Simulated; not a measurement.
**Manganese, hcp under BLYP: ground state and equation of state**

The plan for manganese in the hcp structure: relax it, solve it on a dense k-mesh, then scale the cell to 7 volumes from 88 to 112 % of the relaxed one and try a fit of the equation of state. The start is antiferromagnetic (alternate layers). The k-meshes are 14×14×8 for the relaxation; 23×23×13 for the dense run; 16×16×9 for the volumes.

Program: an electronic-structure code. Level of theory: DFT BLYP, plane waves (420 eV) with PAW, scalar-relativistic; PBE-made PAW files. These are calculated values, not measurements.

### Step 1. The structure to begin with

It takes space group P6_3/mmc (No. 194, hexagonal). Conventional cell: a = 2.552 Å, b = 2.552 Å, c = 4.167 Å, α = 90.00°, β = 90.00°, γ = 120.00°. Mn (site symmetry -6m2) is surrounded by 12 Mn at 2.55 Å.

Structure file:

```
CELL_PARAMETERS angstrom
2.55179 0.00000 0.00000
-1.27589 2.20991 0.00000
0.00000 0.00000 4.16707
ATOMIC_POSITIONS crystal
Mn 0.33333 0.66667 0.25000
Mn 0.66667 0.33333 0.75000
```

Starting moments (μB): +3, -3.

### Step 2. Relaxation of the cell

Contents of input.yaml:

```yaml
crystal:
  lattice:
    - [2.5517868831, 0.0, 0.0]
    - [-1.2758934415, 2.2099122658, 0.0]
    - [0.0, 0.0, 4.1670679801]
  atoms:
    - { symbol: Mn, position: [0.3333333333, 0.6666666667, 0.25], spin: 3.0 }
    - { symbol: Mn, position: [0.6666666667, 0.3333333333, 0.75], spin: -3.0 }
hamiltonian:
  xc: blyp
  pseudopotentials:
    kind: paw
    paw:
      Mn: "pseudopotentials/Mn.paw"
basis:
  ecutwfc: 420
  fft_grid_basis: typed
kpoints:
  mp_grid: { grid: [14, 14, 8], shift: [0, 0, 0] }
magnetization:
  spin_polarized: true
scf:
  occupations: { method: fermi_dirac, width: 0.05 }
relax:
  max_steps: 60
  f_tol: 0.01
  cell: {}
```

The log of the run:

```text
Warning: RAYON_NUM_THREADS=2 ignored (pool sized by the plan → 2); use --threads N
Engine: dft, x86_64-unknown-linux-gnu
Pseudopotentials: kind: paw
Pseudopotential: Mn, paw, valence charge 15, recommended cutoff 420 eV (normal), <dir>
Functional definition: BLYP
  parameter beta = 0.0042
  parameter a = 0.04918
  parameter b = 0.132
  parameter c = 0.2533
  parameter d = 0.349
  exchange = b88_x(beta = beta)
  correlation = lyp_c(a = a, b = b, c = c, d = d)
Crystal: 2 atoms, lattice volume = 23.499 Å³
Basis set: ecut = 420 eV, 463 PW (Γ), exchange–correlation on 36×36×60 points (8 copies of the dense FFT grid, shifted against one another)
Bands: 22, of which v1, the nominal top of the filled ones, is band 15 counted from 1 (14 counted from 0)
Symmetry: 12 space group operations
Space group: P-6m2 (ITA 187), of the structure as read, at distance tolerance 2.9e-5 Å
Magnetic group: BNS 194.267 (UNI 1497), of the structure as read, at distance tolerance 2.9e-5 Å
k-points: 120 of 1568 (time reversal used)
Non-local potential: Mn, projectors of the file, l = 0: 3, l = 1: 2, l = 2: 3, l = 3: 1
PAW form: soft (Blöchl's): semilocal exchange-correlation on the pseudo side does not see the compensation charge
PAW frozen core: Mn, regenerated for the run's functional, and the local potential with it (the file was generated under x = pbe(κ = 0.804, μ = 0.2195149727645171), c = pbe(β = 0.06672455060314922))
PAW one-centre angular grid: Mn, 590 points (default); XC on 64 Gauss nodes
Initial density: superposition of atomic densities (chi_scale 0.1, normalization cell)
Starting moments: Σ|m| = 6 μB on 2 of 2 sites
Starting magnetic order: antiferromagnet; an inversion exchanges its spin sublattices: spin-degenerate at every k-point
Initial wavefunctions: pseudopotential atomic-orbital guess
Functional: x = b88, c = lyp
SCF iter   1: F=—  HF=-7810.956744 eV  |F-HF|=—  |Δ(HF+E_count)|=         —  Δρ=7.34e-2 (↑7.34e-2 ↓7.34e-2)  dr2=2.03e0  dr2_m=5.30e-1  M=-0.000 μB ∫|m|=4.808 μB  β_m=0.30  ethr=3.10e-3  ⟨swp⟩=3.8  Hψ=18867  notcnv=0
Mixer restart at iter 1: flushing history
preconditioner: auto → none  [metal: Δε(μ)=0.003 eV  Ē_g=7.565 eV  σ=0.050 eV  W_gap=0.02  n_scr=2 (ndim 8)  ℏωp=28.7 eV  f_vac=0.000  D(μ)=4.16/eV (n_scr^D=66)  sad-step TF]
SCF iter   2: F=—  HF=-7810.301869 eV  |F-HF|=—  |Δ(HF+E_count)|=   6.55e-1  Δρ=3.42e-2 (↑3.42e-2 ↓3.42e-2)  dr2=2.37e-1  dr2_m=1.88e-1  M=0.000 μB ∫|m|=4.848 μB  β_m=0.40  ethr=3.10e-3  ⟨swp⟩=3.0  Hψ=9998  notcnv=0  defer=356
SCF iter   3: F=—  HF=-7812.481847 eV  |F-HF|=—  |Δ(HF+E_count)|=         —  Δρ=1.80e-1 (↑1.80e-1 ↓1.80e-1)  dr2=6.04e-1  dr2_m=6.83e0  M=0.000 μB ∫|m|=1.806 μB  β_m=1.00  ethr=7.90e-4  ⟨swp⟩=2.0  Hψ=6450  notcnv=0  defer=357
Mixer restart at iter 3: flushing history
SCF iter   4: F=—  HF=-7814.251747 eV  |F-HF|=—  |Δ(HF+E_count)|=    1.77e0  Δρ=1.75e-1 (↑1.75e-1 ↓1.75e-1)  dr2=7.28e0  dr2_m=4.14e0  M=0.000 μB ∫|m|=4.206 μB  β_m=0.40  ethr=1.67e-4  ⟨swp⟩=4.0  Hψ=14407  notcnv=0  defer=356
SCF iter   5: F=—  HF=-7812.698010 eV  |F-HF|=—  |Δ(HF+E_count)|=    1.55e0  Δρ=7.89e-2 (↑7.89e-2 ↓7.89e-2)  dr2=1.40e0  dr2_m=8.13e-1  M=0.000 μB ∫|m|=1.710 μB  β_m=0.34  ethr=1.67e-4  ⟨swp⟩=4.0  Hψ=16569  notcnv=0  defer=150
SCF iter   6: F=—  HF=-7811.988265 eV  |F-HF|=—  |Δ(HF+E_count)|=   7.10e-1  Δρ=1.09e-2 (↑1.09e-2 ↓1.09e-2)  dr2=7.94e-3  dr2_m=2.34e-2  M=-0.000 μB ∫|m|=2.314 μB  β_m=0.67  ethr=1.67e-4  ⟨swp⟩=3.1  Hψ=13426  notcnv=0  defer=234
SCF iter   7: F=—  HF=-7812.019658 eV  |F-HF|=—  |Δ(HF+E_count)|=   3.14e-2  Δρ=1.02e-2 (↑1.02e-2 ↓1.02e-2)  dr2=6.07e-4  dr2_m=2.20e-2  M=0.000 μB ∫|m|=2.233 μB  β_m=0.83  ethr=2.65e-5  ⟨swp⟩=2.1  Hψ=8598  notcnv=0  defer=253
SCF iter   8: F=—  HF=-7812.027562 eV  |F-HF|=—  |Δ(HF+E_count)|=   7.90e-3  Δρ=7.12e-3 (↑7.12e-3 ↓6.76e-3)  dr2=4.34e-4  dr2_m=1.02e-2  M=-0.001 μB ∫|m|=2.179 μB  β_m=0.92  ethr=2.02e-6  ⟨swp⟩=2.1  Hψ=8727  notcnv=0  defer=258
SCF iter   9: F=—  HF=-7812.027211 eV  |F-HF|=—  |Δ(HF+E_count)|=   3.51e-4  Δρ=6.34e-3 (↑3.77e-3 ↓6.34e-3)  dr2=2.22e-3  dr2_m=5.39e-3  M=0.004 μB ∫|m|=2.152 μB  β_m=0.58  ethr=1.45e-6  ⟨swp⟩=2.1  Hψ=8182  notcnv=0  defer=258
SCF iter  10: F=—  HF=-7812.026959 eV  |F-HF|=—  |Δ(HF+E_count)|=   2.52e-4  Δρ=4.73e-3 (↑4.73e-3 ↓4.46e-3)  dr2=2.54e-4  dr2_m=4.43e-3  M=-0.001 μB ∫|m|=2.150 μB  β_m=0.79  ethr=1.45e-6  ⟨swp⟩=2.2  Hψ=7968  notcnv=0  defer=258
SCF iter  11: F=—  HF=-7812.026520 eV  |F-HF|=—  |Δ(HF+E_count)|=   4.39e-4  Δρ=1.69e-3 (↑1.69e-3 ↓1.69e-3)  dr2=6.33e-5  dr2_m=5.88e-4  M=-0.000 μB ∫|m|=2.118 μB  β_m=0.90  ethr=8.46e-7  ⟨swp⟩=2.0  Hψ=7857  notcnv=0  defer=260
SCF iter  12: F=—  HF=-7812.026480 eV  |F-HF|=—  |Δ(HF+E_count)|=   4.00e-5  Δρ=2.31e-4 (↑2.22e-4 ↓2.31e-4)  dr2=2.63e-6  dr2_m=9.78e-6  M=-0.000 μB ∫|m|=2.107 μB  β_m=0.94  ethr=2.11e-7  ⟨swp⟩=2.0  Hψ=7972  notcnv=0  defer=259
SCF iter  13: F=—  HF=-7812.026479 eV  |F-HF|=—  |Δ(HF+E_count)|=   1.21e-6  Δρ=3.30e-5 (↑3.30e-5 ↓2.11e-5)  dr2=4.75e-7  dr2_m=3.79e-8  M=-0.000 μB ∫|m|=2.105 μB  β_m=0.85  ethr=8.76e-9  ⟨swp⟩=2.0  Hψ=8631  notcnv=0  defer=258
SCF iter  14: F=—  HF=-7812.026479 eV  |F-HF|=—  |Δ(HF+E_count)|=   1.57e-7  Δρ=2.13e-5 (↑2.13e-5 ↓1.20e-5)  dr2=2.68e-8  dr2_m=5.91e-8  M=-0.000 μB ∫|m|=2.105 μB  β_m=0.92  ethr=1.58e-9  ⟨swp⟩=2.0  Hψ=6752  notcnv=0  defer=258
SCF iter  15: F=—  HF=-7812.026479 eV  |F-HF|=—  |Δ(HF+E_count)|=   1.02e-8  Δρ=3.17e-6 (↑3.17e-6 ↓2.70e-6)  dr2=7.82e-9  dr2_m=3.60e-11  M=-0.000 μB ∫|m|=2.105 μB  β_m=0.96  ethr=8.92e-11  ⟨swp⟩=1.6  Hψ=6119  notcnv=0  defer=258
SCF iter  16: F=-7812.026479 eV  HF=-7812.026479 eV  |F-HF|=1.66e-10  |Δ(HF+E_count)|=   1.09e-9  Δρ=5.34e-7 (↑5.34e-7 ↓4.86e-7)  dr2=1.96e-10  dr2_m=1.91e-11  M=-0.000 μB ∫|m|=2.105 μB  ethr=2.61e-11  ⟨swp⟩=2.0  Hψ=15165  notcnv=0
SCF 1 converged in 16 iterations: F = -7812.026479 eV  dr2 = 1.96e-10
relax step   1: F+E_penalty+E_count = -7812.02647883 eV  Δ(F+E_penalty+E_count) = +0.000e0 eV  max|allowed force component| = 4.770e-17 eV/Å  Δτ_max = 0.0000 Å  P = -8.059 GPa  Ω = 23.499 Å³  (16 SCF iters, dr2 threshold 1.00e-7 eV, accepted)
[... 18 lines left out ...]
relax step   2: F+E_penalty+E_count = -7812.05073159 eV  Δ(F+E_penalty+E_count) = -2.425e-2 eV  max|allowed force component| = 2.313e-17 eV/Å  Δτ_max = 0.0000 Å  P = -3.677 GPa  Ω = 22.858 Å³  energy of the carried Pulay correction = +2.015e-4 eV  (10 SCF iters, dr2 threshold 2.00e-7 eV, accepted)
[... 19 lines left out ...]
relax step   3: F+E_penalty+E_count = -7812.05639485 eV  Δ(F+E_penalty+E_count) = -5.663e-3 eV  max|allowed force component| = 1.156e-17 eV/Å  Δτ_max = 0.0000 Å  P = +0.705 GPa  Ω = 22.331 Å³  energy of the carried Pulay correction = +3.713e-4 eV  (13 SCF iters, dr2 threshold 2.00e-7 eV, accepted)
[... 15 lines left out ...]
relax step   4: F+E_penalty+E_count = -7812.05653634 eV  Δ(F+E_penalty+E_count) = -1.415e-4 eV  max|allowed force component| = 1.388e-17 eV/Å  Δτ_max = 0.0000 Å  P = -0.035 GPa  Ω = 22.413 Å³  energy of the carried Pulay correction = +3.448e-4 eV  (10 SCF iters, dr2 threshold 2.00e-7 eV, accepted)
[... 12 lines left out ...]
relax step   5: F+E_penalty+E_count = -7812.05653856 eV  Δ(F+E_penalty+E_count) = -2.217e-6 eV  max|allowed force component| = 1.388e-17 eV/Å  Δτ_max = 0.0000 Å  P = -0.001 GPa  Ω = 22.409 Å³  energy of the carried Pulay correction = +3.462e-4 eV  (8 SCF iters, dr2 threshold 9.58e-9 eV, accepted)
[... 16 lines left out ...]
relax step   6: F+E_penalty+E_count = -7812.05629295 eV  Δ(F+E_penalty+E_count) = +2.456e-4 eV  max|allowed force component| = 1.388e-17 eV/Å  Δτ_max = 0.0000 Å  P = -0.026 GPa  Ω = 22.409 Å³  stress off target by 2.82e-2 GPa  SCF on the basis re-selected at this cell (its energy is not comparable with the rows above)  (11 SCF iters)
basis re-selected at this cell: Δ(F+E_penalty+E_count) = +2.456e-4 eV, ΔP = -0.025 GPa vs the last step (what re-selecting the basis moved, of the pressure what is left beyond the Pulay correction that the steps carried, after the strain that the cell walked since its last selection, with what the two solves' SCF thresholds leave and, on support functions, any second-order correction that the steps lacked; it is no measure of the basis error at this ecutwfc). This SCF's stress stands 2.82e-2 GPa from its target on what of the cell is left free (relax.cell.stress_tol is 5.00e-2 GPa) and its largest allowed force component is 1.39e-17 eV/Å (relax.f_tol is 1.00e-2 eV/Å): within both
SCF converged after 11 iterations
Magnetization: 0.0000 μB (15.0000 up, 15.0000 down)
Absolute magnetization: 1.4484 μB (∫|ρ↑−ρ↓|, with the PAW one-centre terms)
Spin contamination: 0.3437 ħ² per cell (⟨S²⟩ above its minimum at these occupations)
Per-site moments (μB) at R_I (Å): [(0.6943601672393356, 1.0333526762857526), (-0.6943601742266674, 1.0333526762857526)]
Free energy (F): -7812.056293 eV
Harris-Foulkes:  -7812.056293 eV  (|F-HF|=0.00e0)
Internal energy: -7812.037815 eV  (E = F + TS)
E sigma→0 (E₀):  -7812.047054 eV
Entropy (-TS):   -0.018478 eV (-9.239 meV/atom)
Fermi energy:    19.711237 eV
--- Per-component energies (eV) ---
  E_band       = -324.944935
  E_kinetic    = 616.519668
  E_local      = -3222.206657  (includes V_loc(G=0)·N_el)
  E_nonlocal   = 473.615111
  E_hartree    = 1342.206633
  E_xc         = -227.024942
  E_vxc        = -290.226098  (∫ρ·V_xc dr)
  E_paw        = -2613.438186  (= ΣΔE_a)
  E_vpaw       = -587.060164  (= ΣTr[D̂ρ^β])
  E_aug_tail   = -0.000018  (compensation charges beyond the density's cutoff)
  E_ewald      = -4181.734188
  E_core_change = 0.024765  (= ΣΔE_core)
  E_smearing   = -0.018478  (= −TS)
  E_closure    = -0.000000  (closes the sum)
  Σ components = -7812.056293   (vs F -7812.056293, Δ=0.00e0)
--- Forces (eV/Å), atoms counted from 1 ---
  atom   1  Mn     0.00000000    -0.00000000     0.00000000
  atom   2  Mn    -0.00000000     0.00000000    -0.00000000
  max |Σ_I F_I| component: 8.10e-18 eV/Å
--- Stress (GPa, compression-positive) ---
       -0.024314       0.000000      -0.000000
        0.000000      -0.024314       0.000000
       -0.000000       0.000000      -0.028210
  P = ⅓ Tr σ = -0.0256 GPa (-0.256 kbar)
--- Relaxed structure (5 steps of the walk, 5 accepted, 1 SCFs on fresh bases) ---
  F+E_penalty+E_count = -7812.05629295 eV   max|allowed force component| = 1.388e-17 eV/Å   (the final SCF, on the basis selected at the relaxed cell)
  cell:  # Å, volume = 22.4086 Å³
    - [2.5183417482989228, -2.8489193837765483e-11, -1.6060039737169158e-18]
    - [-1.2591708741247891, 2.1809479294520284, 8.030019868427251e-19]
    - [-2.6226044890833256e-18, 1.681146840014224e-33, 4.079949958024899]
  atoms:
    - { symbol: Mn, position: [0.33333333333333326, 0.6666666666666665, 0.24999999999999997] }
    - { symbol: Mn, position: [0.6666666666666665, 0.3333333333333332, 0.7499999999999999] }
```

Run time: 27 s. Hardware: 2 threads of Intel Xeon 6975P-C (Granite Rapids), shared host; peak memory 0.49 GiB.

The steps of the relaxation:

| step | energy change (meV/atom) | largest force (eV/Å) | pressure (GPa) | volume (Å³/atom) |
| --- | --- | --- | --- | --- |
| 1 | 0.00 | 0.0000 | -8.06 | 11.750 |
| 2 | -12.13 | 0.0000 | -3.68 | 11.429 |
| 3 | -14.96 | 0.0000 | 0.71 | 11.166 |
| 4 | -15.03 | 0.0000 | -0.03 | 11.206 |
| 5 | -15.03 | 0.0000 | 0.00 | 11.204 |
| 6 | -14.91 | 0.0000 | -0.03 | 11.204 |

Steps that repeat a cell are solved on a basis chosen anew, so their changes of energy are no gain of the relaxation.

The cell of the run, before and after:

|  | before | after | change |
| --- | --- | --- | --- |
| a (Å) | 2.552 | 2.518 | -1.3 % |
| b (Å) | 2.552 | 2.518 | -1.3 % |
| c (Å) | 4.167 | 4.080 | -2.1 % |
| volume (Å³/atom) | 11.750 | 11.204 | -4.6 % |
| shortest distance (Å) | 2.552 | 2.505 | -1.8 % |
| space group (spins left aside) | P6_3/mmc | P6_3/mmc | same |

### Step 3. Single point on a dense mesh

Contents of input.yaml:

```yaml
crystal:
  lattice:
    - [2.5183417483, 0.0, 0.0]
    - [-1.2591708741, 2.1809479295, 0.0]
    - [0.0, 0.0, 4.079949958]
  atoms:
    - { symbol: Mn, position: [0.3333333333, 0.6666666667, 0.25], spin: 0.694 }
    - { symbol: Mn, position: [0.6666666667, 0.3333333333, 0.75], spin: -0.694 }
hamiltonian:
  xc: blyp
  pseudopotentials:
    kind: paw
    paw:
      Mn: "pseudopotentials/Mn.paw"
basis:
  ecutwfc: 420
  fft_grid_basis: typed
kpoints:
  mp_grid: { grid: [23, 23, 13], shift: [0, 0, 0] }
magnetization:
  spin_polarized: true
scf:
  occupations: { method: fermi_dirac, width: 0.05 }
```

The log of the run (excerpt; [...] marks lines left out):

```text
Warning: RAYON_NUM_THREADS=2 ignored (pool sized by the plan → 2); use --threads N
[...]
[... 3 set-up lines as earlier in the session ...]
[...]
Crystal: 2 atoms, lattice volume = 22.409 Å³
Basis set: ecut = 420 eV, 415 PW (Γ), exchange–correlation on 36×36×60 points (8 copies of the dense FFT grid, shifted against one another)
[...]
SCF converged after 15 iterations
Magnetization: 0.0000 μB (15.0000 up, 15.0000 down)
Absolute magnetization: 1.4230 μB (∫|ρ↑−ρ↓|, with the PAW one-centre terms)
Spin contamination: 0.3284 ħ² per cell (⟨S²⟩ above its minimum at these occupations)
Per-site moments (μB) at R_I (Å): [(0.6823698971034127, 1.0333526762866105), (-0.6823665804233591, 1.0333526762866105)]
Free energy (F): -7812.054974 eV
[...]
E sigma→0 (E₀):  -7812.045129 eV
Entropy (-TS):   -0.019689 eV (-9.844 meV/atom)
Fermi energy:    19.705779 eV
[...]
```

Run time: 15 s. Hardware: 2 threads of Intel Xeon 6975P-C (Granite Rapids), shared host; peak memory 0.67 GiB.

### Step 4. Volume × 0.88

Contents of input.yaml:

```yaml
crystal:
  lattice:
    - [2.4132865319, 0.0, 0.0]
    - [-1.2066432659, 2.0899674433, 0.0]
    - [0.0, 0.0, 3.9097506489]
  atoms:
    - { symbol: Mn, position: [0.3333333333, 0.6666666667, 0.25], spin: 0.682 }
    - { symbol: Mn, position: [0.6666666667, 0.3333333333, 0.75], spin: -0.682 }
hamiltonian:
  xc: blyp
  pseudopotentials:
    kind: paw
    paw:
      Mn: "pseudopotentials/Mn.paw"
basis:
  ecutwfc: 420
  fft_grid_basis: typed
kpoints:
  mp_grid: { grid: [16, 16, 9], shift: [0, 0, 0] }
magnetization:
  spin_polarized: true
scf:
  occupations: { method: fermi_dirac, width: 0.05 }
  lower_state_search: "off"
output:
  stress: true
```

The log of the run (excerpt; [...] marks lines left out):

```text
Warning: RAYON_NUM_THREADS=2 ignored (pool sized by the plan → 2); use --threads N
[...]
[... 3 set-up lines as earlier in the session ...]
[...]
Crystal: 2 atoms, lattice volume = 19.720 Å³
Basis set: ecut = 420 eV, 379 PW (Γ), exchange–correlation on 36×36×54 points (8 copies of the dense FFT grid, shifted against one another)
Bands: 20, of which v1, the nominal top of the filled ones, is band 15 counted from 1 (14 counted from 0)
[... 1 set-up line as earlier in the session ...]
[...]
WARN: the starting moments were not kept: the SCF closed with an absolute magnetisation of 1.3e-5 μB, where they sum to 1.364 μB in size (2 sites). That is at most 0.1 of that sum. Measured as dr2_m measures the in/out step, that magnetisation stands 1.4e-10 eV from none, at or under the [...]
SCF converged after 25 iterations
Magnetization: -0.0000 μB (15.0000 up, 15.0000 down)
Absolute magnetization: 0.0000 μB (∫|ρ↑−ρ↓|, with the PAW one-centre terms)
Spin contamination: 0.0000 ħ² per cell (⟨S²⟩ above its minimum at these occupations)
Per-site moments (μB) at R_I (Å): [(-8.854984972999254e-6, 0.9902453064944846), (3.6532758628630513e-6, 0.9902453064944846)]
Free energy (F): -7811.778641 eV
[...]
E sigma→0 (E₀):  -7811.768929 eV
Entropy (-TS):   -0.019423 eV (-9.712 meV/atom)
Fermi energy:    22.808293 eV
[...]
--- Stress (GPa, compression-positive) ---
       39.481305       0.000000       0.000000
       -0.000000      39.481305      -0.000000
        0.000000      -0.000000      37.738470
  P = ⅓ Tr σ = 38.9004 GPa (389.004 kbar)
```

Run time: 9 s. Hardware: 2 threads of Intel Xeon 6975P-C (Granite Rapids), shared host; peak memory 0.44 GiB.

### Step 5. Volume × 0.92

Edit input.yaml of step 4 so:

```diff
@@ -2,5 +2,5 @@
   lattice:
-    - [2.4132865319, 0.0, 0.0]
-    - [-1.2066432659, 2.0899674433, 0.0]
-    - [0.0, 0.0, 3.9097506489]
+    - [2.449311045, 0.0, 0.0]
+    - [-1.2246555225, 2.1211655868, 0.0]
+    - [0.0, 0.0, 3.9681137407]
   atoms:
```

The log of the run (excerpt; [...] marks lines left out):

```text
Warning: RAYON_NUM_THREADS=2 ignored (pool sized by the plan → 2); use --threads N
[...]
[... 3 set-up lines as earlier in the session ...]
[...]
Crystal: 2 atoms, lattice volume = 20.616 Å³
Basis set: ecut = 420 eV, 391 PW (Γ), exchange–correlation on 36×36×54 points (8 copies of the dense FFT grid, shifted against one another)
Bands: 20, of which v1, the nominal top of the filled ones, is band 15 counted from 1 (14 counted from 0)
[... 1 set-up line as earlier in the session ...]
[...]
WARN: the starting moments were not kept: the SCF closed with an absolute magnetisation of 1.6e-5 μB, where they sum to 1.364 μB in size (2 sites). That is at most 0.1 of that sum. Measured as dr2_m measures the in/out step, that magnetisation stands 2.0e-10 eV from none, at or under the [...]
SCF converged after 30 iterations
Magnetization: -0.0000 μB (15.0000 up, 15.0000 down)
Absolute magnetization: 0.0000 μB (∫|ρ↑−ρ↓|, with the PAW one-centre terms)
Spin contamination: 0.0000 ħ² per cell (⟨S²⟩ above its minimum at these occupations)
Per-site moments (μB) at R_I (Å): [(5.723852948294033e-6, 1.0050272665030378), (-9.99531392474278e-6, 1.0050272665030378)]
Free energy (F): -7811.947209 eV
[...]
E sigma→0 (E₀):  -7811.936946 eV
Entropy (-TS):   -0.020528 eV (-10.264 meV/atom)
Fermi energy:    21.679686 eV
[...]
--- Stress (GPa, compression-positive) ---
       22.507048       0.000000       0.000000
        0.000000      22.507048       0.000000
        0.000000       0.000000      20.952607
  P = ⅓ Tr σ = 21.9889 GPa (219.889 kbar)
```

Wall time 11 s (2 threads of Intel Xeon 6975P-C (Granite Rapids), shared host); peak memory 0.44 GiB.

[end of part 1 of 2]
